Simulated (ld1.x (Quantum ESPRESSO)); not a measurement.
# Pseudopotential generation for nickel: ultrasoft, PBEsol

Aim: build the potential from the settings below, then test how well it stands in for the atom: other configurations, scattering, ghost states and the plane-wave cutoff that it needs.

The numbers are computed with ld1.x (Quantum ESPRESSO) 7.5 (PBEsol, scalar-relativistic, spin-unpolarised reference atom).

**1. Starting point**

Typed settings, in words:

* element: nickel (Ni, Z = 28)
* type: ultrasoft
* frozen core: [Ne]
* valence charge: 18
* reference configuration: 3s2 3p6 3d8 4s2 4p0
* partial waves: 3s (bound): rcut 1.00, rcutus 1.25 bohr; 4s (bound): rcut 1.00, rcutus 1.25 bohr; 3p (bound): rcut 1.10, rcutus 1.25 bohr; 4p (bound, empty): rcut 1.10, rcutus 1.25 bohr; 3d (bound): rcut 1.40, rcutus 1.75 bohr; 3d channel at 2.2 Ry: rcut 1.40, rcutus 1.75 bohr; 4f channel at -0.05 Ry: rcut 1.10, rcutus 1.40 bohr; 4f channel at 0.75 Ry: rcut 1.10, rcutus 1.40 bohr
* local potential: all-electron potential smoothed inside 1.00 bohr (lloc = -1)
* core correction: a·sin(br)/r model core, default radius (core density twice the valence density)
* augmentation charge: PSQ, inside the norm-conserving radii

The outer shells as boxes (Hund's rule for the drawing; the calculation is spin-unpolarised):

```
[Ne] core
3s [↑↓]
3p [↑↓][↑↓][↑↓]
3d [↑↓][↑↓][↑↓][↑ ][↑ ]
4s [↑↓]
4p [  ][  ][  ]
```

An earlier all-electron run gives the scale for the radii.

All-electron outer shells of the reference configuration (PBEsol, scalar-relativistic, ld1.x):

| shell | level (eV) | outermost node (bohr) | outermost maximum (bohr) |
| --- | --- | --- | --- |
| 2s | -980.86 | 0.07 | 0.21 |
| 2p | -844.17 | – | 0.16 |
| 3s | -110.78 | 0.30 | 0.64 |
| 3p | -71.25 | 0.27 | 0.65 |
| 3d | -8.90 | – | 0.63 |
| 4s | -5.66 | 0.92 | 2.24 |
| 4p | -1.19 | 1.00 | 3.14 |

**2. Generating the potential**

Input file Ni.in:

```
 &input
   title='Ni', zed=28., rel=1, dft='PBESOL', iswitch=3,
   config='[Ar] 3d8 4s2 4p0 4f-2',
   nld=4, rlderiv=1.90, eminld=-10.0, emaxld=5.0, deld=0.04
 /
 &inputp
   pseudotype=3, tm=.true., lloc=-1, rcloc=1.00,
   nlcc=.true.,
   which_augfun='PSQ', rmatch_augfun_nc=.true.,
   file_pseudopw='Ni.UPF', file_wfcaegen='ae.wfc', file_wfcncgen='nc.wfc', file_beta='beta', file_chi='chi', file_wfcusgen='us.wfc'
 /
8
3S  1  0   2.00   0.00  1.00  1.25  0.0
4S  2  0   2.00   0.00  1.00  1.25  0.0
3P  2  1   6.00   0.00  1.10  1.25  0.0
4P  3  1   0.00   0.00  1.10  1.25  0.0
3D  3  2   8.00   0.00  1.40  1.75  0.0
3D  3  2   0.00   2.20  1.40  1.75  0.0
4F  4  3  -2.00  -0.05  1.10  1.40  0.0
4F  4  3  -2.00   0.75  1.10  1.40  0.0
 &test
   configts(1)='3s2 3p6 3d8 4s2 4p0'
 /
```

Launch:

```sh
$ ld1.x < Ni.in > Ni.out
```

What the program wrote to Ni.out (without the banner and most projector matrices):

```text
     Program LD1 v.7.5
     --------------------------- All-electron run ----------------------------

     Ni
     scalar relativistic calculation

     atomic number is 28.00
     dft =PBESOL   lsd =0 sic =0 latt =0  beta=0.20 tr2=1.0E-14
     Exchange-correlation= PBESOL
                           (   1   4  10   8   0   0   0)
     mesh =1195 r(mesh) =  98.77016 a.u. xmin = -7.00 dx = 0.01250
     1 Ry =  13.60569312 eV, c = 137.03599908

     n l     nl                  e(Ry)          e(Ha)          e(eV)
     1 0     1S 1( 2.00)      -603.0081      -301.5041     -8204.3437
     2 0     2S 1( 2.00)       -72.0919       -36.0459      -980.8602
     2 1     2P 1( 6.00)       -62.0452       -31.0226      -844.1684
     3 0     3S 1( 2.00)        -8.1420        -4.0710      -110.7772
     3 1     3P 1( 6.00)        -5.2371        -2.6186       -71.2545
     3 2     3D 1( 8.00)        -0.6542        -0.3271        -8.9004
     4 0     4S 1( 2.00)        -0.4162        -0.2081        -5.6621
     4 1     4P 1( 0.00)        -0.0876        -0.0438        -1.1922

     final scf error:  5.1E-15 reached in  39 iterations

     Etot =   -3038.473244 Ry,   -1519.236622 Ha,  -41340.534517 eV

     Ekin =    3080.334450 Ry,    1540.167225 Ha,   41910.085242 eV
     Encl =   -7295.645835 Ry,   -3647.822917 Ha,  -99262.318363 eV
     Eh   =    1300.641018 Ry,     650.320509 Ha,   17696.122551 eV
     Exc  =    -123.802877 Ry,     -61.901438 Ha,   -1684.423945 eV

     normalization and overlap integrals

     s(1S/1S) =  1.000000  <r> =   0.0541  <r2> =    0.0039  r(max) =   0.0353
     s(2S/2S) =  1.000000  <r> =   0.2451  <r2> =    0.0709  r(max) =   0.2055
     s(2P/2P) =  1.000000  <r> =   0.2154  <r2> =    0.0570  r(max) =   0.1641
     s(3S/3S) =  1.000000  <r> =   0.7406  <r2> =    0.6339  r(max) =   0.6410
     s(3P/3P) =  1.000000  <r> =   0.7790  <r2> =    0.7171  r(max) =   0.6491
     s(3D/3D) =  1.000000  <r> =   1.0113  <r2> =    1.3894  r(max) =   0.6252
     s(4S/4S) =  1.000000  <r> =   2.7945  <r2> =    9.1358  r(max) =   2.2374
     s(4P/4P) =  1.000000  <r> =   4.3319  <r2> =   22.9842  r(max) =   3.1355

     ------------------------ End of All-electron run ------------------------

     --------------------- Generating US pseudopotential ---------------------

      Generating local potential from pseudized AE potential:
      Matching radius rcloc =   1.0000

      Local pseudo, rcloc= 0.993 Estimated cut-off energy=    25.21 Ry

      Computing core charge for nlcc:

       r > 0.35 : true rho core
       r < 0.35 : rho core = a sin(br)/r    a=  64.77  b=   7.53

      Integrated core pseudo-charge :   4.09
      Wfc-us  3S rcutus= 1.243  Estimated cut-off energy=    35.11 Ry
      Wfc-us  4S rcutus= 1.243  Estimated cut-off energy=    71.75 Ry
      Wfc-us  3P rcutus= 1.243  Estimated cut-off energy=    54.20 Ry
      Wfc-us  4P rcutus= 1.243  Estimated cut-off energy=   100.19 Ry
      Wfc-us  3D rcutus= 1.764  Estimated cut-off energy=    37.79 Ry
      Wfc-us  3D rcutus= 1.764  Estimated cut-off energy=    32.61 Ry
      Wfc-us  4F rcutus= 1.409  Estimated cut-off energy=    69.78 Ry
      Wfc-us  4F rcutus= 1.409  Estimated cut-off energy=    70.33 Ry

     Q pseudized with Bessel functions
     Expected ecutrho=     426.2315 due to l1=  3   l2=  3

     ------------------- End of pseudopotential generation -------------------

     [... the all-electron block is printed once more ...]


     Computing logarithmic derivative in   1.88998
     Computing logarithmic derivative in   1.88998
     Computing the partial wave expansion
     R is outside the sphere for l=    0 j= 0.00
     R is outside the sphere for l=    0 j= 0.00
     R is outside the sphere for l=    1 j= 0.00
     R is outside the sphere for l=    1 j= 0.00
     R is outside the sphere for l=    2 j= 0.00
     R is outside the sphere for l=    2 j= 0.00
     R is outside the sphere for l=    3 j= 0.00
     R is outside the sphere for l=    3 j= 0.00

     ---------------------- Testing the pseudopotential ----------------------

     Ni
     scalar relativistic calculation

     atomic number is 28.00   valence charge is 18.00
     dft =PBESOL   lsd =0 sic =0 latt =0  beta=0.20 tr2=1.0E-14
     mesh =1195 r(mesh) =  98.77016 xmin = -7.00 dx = 0.01250

     n l     nl             e AE (Ry)        e PS (Ry)    De AE-PS (Ry)
     1 0     3S   1( 2.00)       -8.14198       -8.14191       -0.00007
     2 1     3P   1( 6.00)       -5.23711       -5.23704       -0.00006
     3 2     3D   1( 8.00)       -0.65417       -0.65413       -0.00004
     2 0     4S   1( 2.00)       -0.41616       -0.41615       -0.00001
     3 1     4P   1( 0.00)       -0.08762       -0.08762       -0.00001

     eps = 6.4E-15  iter =  6

     Etot =   -3038.473244 Ry,   -1519.236622 Ha,  -41340.534517 eV
     Etotps =  -361.104386 Ry,    -180.552193 Ha,   -4913.075458 eV

     Ekin =      70.603502 Ry,      35.301751 Ha,     960.609585 eV
     Encl =    -783.299070 Ry,    -391.649535 Ha,  -10657.326773 eV
     Ehrt =     300.278274 Ry,     150.139137 Ha,    4085.494045 eV
     Ecxc =     -53.504808 Ry,     -26.752404 Ha,    -727.970003 eV
     (Ecc =     -15.913477 Ry,      -7.956738 Ha,    -216.513882 eV)
     Epseu=     104.817717 Ry,      52.408858 Ha,    1426.117688 eV

     ---------------------- End of pseudopotential test ----------------------
```

Wall time 1.7 s (1 thread of Neoverse-V1, shared host). (Generation and the later configuration tests together.)

Partial waves on a coarse radial grid (AE all-electron, PS pseudo):

| r (bohr) | 4p AE | 4p PS |
| --- | --- | --- |
| 0.088 | 0.0862 | -0.0194 |
| 0.175 | 0.0825 | -0.0714 |
| 0.262 | 0.0035 | -0.1416 |
| 0.350 | -0.0820 | -0.2118 |
| 0.438 | -0.1407 | -0.2628 |
| 0.525 | -0.1666 | -0.2823 |
| 0.612 | -0.1652 | -0.2679 |
| 0.700 | -0.1436 | -0.2245 |
| 0.788 | -0.1089 | -0.1631 |
| 0.875 | -0.0671 | -0.0967 |
| 0.962 | -0.0219 | -0.0339 |
| 1.050 | 0.0249 | 0.0220 |
| 1.138 | 0.0709 | 0.0707 |
| 1.225 | 0.1145 | 0.1145 |
| 1.312 | 0.1558 | 0.1558 |
| 1.400 | 0.1948 | 0.1948 |
| 1.487 | 0.2304 | 0.2304 |
| 1.575 | 0.2636 | 0.2636 |
| 1.662 | 0.2935 | 0.2935 |
| 1.750 | 0.3211 | 0.3211 |
| 1.838 | 0.3460 | 0.3460 |
| 1.925 | 0.3682 | 0.3682 |
| 2.012 | 0.3881 | 0.3881 |
| 2.100 | 0.4061 | 0.4061 |
| 2.188 | 0.4219 | 0.4219 |
| 2.275 | 0.4357 | 0.4357 |

**3. Configuration tests**

Input file Ni.test.in:

```
 &input
   title='Ni', zed=28., rel=1, dft='PBESOL', iswitch=2,
   config='[Ar] 3d8 4s2 4p0 4f-2'
 /
 &test
   file_pseudo='Ni.UPF', nconf=8,
   configts(1)='3s2 3p6 3d8 4s2 4p0',
   configts(2)='3s2 3p6 3d8 4s1 4p0',
   configts(3)='3s2 3p6 3d8 4s0 4p0',
   configts(4)='3s2 3p6 3d7 4s0 4p0',
   configts(5)='3s1 3p6 3d8 4s2 4p0',
   configts(6)='3s2 3p6 3d8 4s0 4p1',
   configts(7)='3s2 3p6 3d8 4s1.5 4p0',
   configts(8)='3s2 3p6 3d7 4s2 4p1'
 /
```

Launch:

```sh
$ ld1.x < Ni.test.in > Ni.test.out
```

Ni.test.out, the pseudopotential blocks:

```text
     ---------------------- Testing the pseudopotential ----------------------

     Ni
     scalar relativistic calculation

     atomic number is 28.00   valence charge is 18.00
     dft =PBESOL   lsd =0 sic =0 latt =0  beta=0.20 tr2=1.0E-14
     mesh =1195 r(mesh) =  98.77016 xmin = -7.00 dx = 0.01250

     n l     nl             e AE (Ry)        e PS (Ry)    De AE-PS (Ry)
     1 0     3S   1( 2.00)       -8.14198       -8.14191       -0.00007
     2 1     3P   1( 6.00)       -5.23711       -5.23704       -0.00006
     3 2     3D   1( 8.00)       -0.65417       -0.65413       -0.00004
     2 0     4S   1( 2.00)       -0.41616       -0.41615       -0.00001
     3 1     4P   1( 0.00)       -0.08762       -0.08762       -0.00001

     eps = 6.6E-15  iter =  6

     Etot =   -3038.473244 Ry,   -1519.236622 Ha,  -41340.534517 eV
     Etotps =  -361.104386 Ry,    -180.552193 Ha,   -4913.075457 eV

     Ekin =      70.603502 Ry,      35.301751 Ha,     960.609583 eV
     Encl =    -783.299070 Ry,    -391.649535 Ha,  -10657.326773 eV
     Ehrt =     300.278274 Ry,     150.139137 Ha,    4085.494045 eV
     Ecxc =     -53.504808 Ry,     -26.752404 Ha,    -727.970003 eV
     (Ecc =     -15.913477 Ry,      -7.956738 Ha,    -216.513882 eV)
     Epseu=     104.817717 Ry,      52.408858 Ha,    1426.117690 eV

     ---------------------- End of pseudopotential test ----------------------

     ---------------------- Testing the pseudopotential ----------------------

     Ni
     [...]
     n l     nl             e AE (Ry)        e PS (Ry)    De AE-PS (Ry)
     1 0     3S   1( 2.00)       -8.81180       -8.80762       -0.00419
     2 1     3P   1( 6.00)       -5.90798       -5.90283       -0.00514  !
     3 2     3D   1( 8.00)       -1.31961       -1.31781       -0.00180
     2 0     4S   1( 1.00)       -0.96845       -0.96879        0.00034
     3 1     4P   1( 0.00)       -0.55314       -0.55356        0.00042

     eps = 4.1E-15  iter = 10

     Etot =   -3037.787020 Ry,   -1518.893510 Ha,  -41331.197968 eV
     Etotps =  -360.417940 Ry,    -180.208970 Ha,   -4903.735883 eV
     dEtot_ae =       0.686224 Ry
     dEtot_ps =       0.686446 Ry,   Delta E=      -0.000222 Ry

     [...]
     ---------------------- End of pseudopotential test ----------------------

     ---------------------- Testing the pseudopotential ----------------------

     Ni
     [...]
     n l     nl             e AE (Ry)        e PS (Ry)    De AE-PS (Ry)
     1 0     3S   1( 2.00)       -9.58546       -9.57592       -0.00954  !
     2 1     3P   1( 6.00)       -6.68239       -6.67056       -0.01182  !
     3 2     3D   1( 8.00)       -2.08291       -2.07869       -0.00422
     2 0     4S   1( 0.00)       -1.57641       -1.57719        0.00078
     3 1     4P   1( 0.00)       -1.08772       -1.08927        0.00154

     eps = 6.3E-15  iter = 16

     Etot =   -3036.518386 Ry,   -1518.259193 Ha,  -41313.937317 eV
     Etotps =  -359.148605 Ry,    -179.574302 Ha,   -4886.465704 eV
     dEtot_ae =       1.954858 Ry
     dEtot_ps =       1.955781 Ry,   Delta E=      -0.000923 Ry

     [...]
     ---------------------- End of pseudopotential test ----------------------
```

5 tests gave no usable energy difference (3s2 3p6 3d7 4s0 4p0; 3s1 3p6 3d8 4s2 4p0; 3s2 3p6 3d8 4s0 4p1; 3s2 3p6 3d8 4s1.5 4p0; others); the test run stopped with "negative rho".

Excitation and ionisation energies from 3s2 3p6 3d8 4s2 4p0, with the error of the potential.

| valence configuration | charge | ΔE all-electron (eV) | error AE − PS (meV) |
| --- | --- | --- | --- |
| 3s2 3p6 3d8 4s1 4p0 | +1 | 9.337 | -3.0 |
| 3s2 3p6 3d8 4s0 4p0 | +2 | 26.597 | -13 |

**4. Does it scatter like the atom?**

Taken from the files of the generation run. The phase is arctan(r·u′/u) with u = r·R, unwrapped, with energies in Ry. A pole is an energy at which the radial function vanishes at the test radius. The pseudo phase is shifted by a multiple of π to meet the all-electron one at the reference energy. Levels narrower than the energy grid can be missing from the poles. Left out: p, f, where the overlap operator is not positive , so their phases aren't trusted. The last column is the largest difference on the grid between −1 and +1 Ry.

| channel | radius (bohr) | reference (Ry) | poles AE | poles PS | window around the reference with phases within 0.05 rad (Ry) | largest difference near zero (rad) |
| --- | --- | --- | --- | --- | --- | --- |
| s | 1.89 | -0.42 | -8.08 | -8.08 | the whole range | 0.000 |
| d | 1.89 | -0.65 | -0.26 | -0.26 | the whole range | 0.001 |

Phases (rad) along the scan:

| E (Ry) | d AE | d PS | s AE | s PS |
| --- | --- | --- | --- | --- |
| -10.00 | 1.406 | 1.405 | 1.380 | 1.380 |
| -9.52 | 1.402 | 1.401 | 1.371 | 1.371 |
| -9.04 | 1.398 | 1.397 | 1.355 | 1.355 |
| -8.56 | 1.393 | 1.392 | 1.315 | 1.315 |
| -8.08 | 1.388 | 1.387 | -1.579 | -1.579 |
| -7.60 | 1.382 | 1.382 | -1.742 | -1.742 |
| -7.12 | 1.376 | 1.376 | -1.767 | -1.767 |
| -6.64 | 1.369 | 1.369 | -1.782 | -1.782 |
| -6.16 | 1.362 | 1.361 | -1.796 | -1.796 |
| -5.68 | 1.353 | 1.353 | -1.810 | -1.810 |
| -5.20 | 1.344 | 1.343 | -1.826 | -1.826 |
| -4.72 | 1.332 | 1.331 | -1.843 | -1.843 |
| -4.24 | 1.319 | 1.318 | -1.863 | -1.863 |
| -3.76 | 1.302 | 1.302 | -1.887 | -1.887 |
| -3.28 | 1.282 | 1.281 | -1.917 | -1.917 |
| -2.80 | 1.254 | 1.253 | -1.955 | -1.955 |
| -2.32 | 1.214 | 1.213 | -2.005 | -2.005 |
| -1.84 | 1.145 | 1.144 | -2.074 | -2.074 |
| -1.36 | 0.981 | 0.980 | -2.177 | -2.177 |
| -0.88 | 0.032 | 0.030 | -2.340 | -2.340 |
| -0.40 | -1.467 | -1.467 | -2.618 | -2.618 |
| 0.08 | -1.703 | -1.703 | -3.080 | -3.080 |
| 0.56 | -1.806 | -1.806 | -3.630 | -3.630 |
| 1.04 | -1.886 | -1.886 | -4.029 | -4.029 |
| 1.52 | -1.970 | -1.970 | -4.263 | -4.263 |
| 2.00 | -2.079 | -2.079 | -4.403 | -4.402 |
| 2.48 | -2.241 | -2.241 | -4.494 | -4.494 |
| 2.96 | -2.514 | -2.516 | -4.558 | -4.558 |
| 3.44 | -2.985 | -2.996 | -4.606 | -4.605 |
| 3.92 | -3.575 | -3.598 | -4.644 | -4.643 |
| 4.40 | -4.003 | -4.028 | -4.674 | -4.674 |
| 4.88 | -4.246 | -4.269 | -4.701 | -4.700 |

**5. Cutoff and ghost test in a Bessel basis**

This step uses the generator's waves and projectors in a separate script. Basis: spherical Bessel functions vanishing at 20 bohr, q² up to the cutoff; potential fixed at the reference.

No cutoffs are read. The overlap operator is not positive in p, f (lowest eigenvalue -4.385), so the test is not defined there. The ghost test is not conclusive.

**6. Summary of results**

```
                                                quantity                                                value
                                                 cutoffs                                       not determined
                                            bound ghosts                                       not determined
                            largest test error (AE − PS)  -13 meV, for 3s2 3p6 3d8 4s0 4p0 (5 tests unsolved)
largest phase difference near zero energy, channels read                                            0.001 rad
         lowest eigenvalue of the overlap (Bessel basis)                                           -4.385 (f)
               density cutoff estimated by the generator                                               426 Ry
```

The overlap operator is not positive definite in p, f, so a plane-wave run would break down once the basis is large enough. By total energies transferability is good where solved: the largest error is 13 meV on 26.6 eV, for 3s2 3p6 3d8 4s0 4p0. The test run broke off, so later configurations gave nothing; the verdict rests on few tests. No cutoffs are read. Ghosts could not be judged. Near zero energy the phases of the channels with partial waves that could be evaluated agree within 0.001 rad.
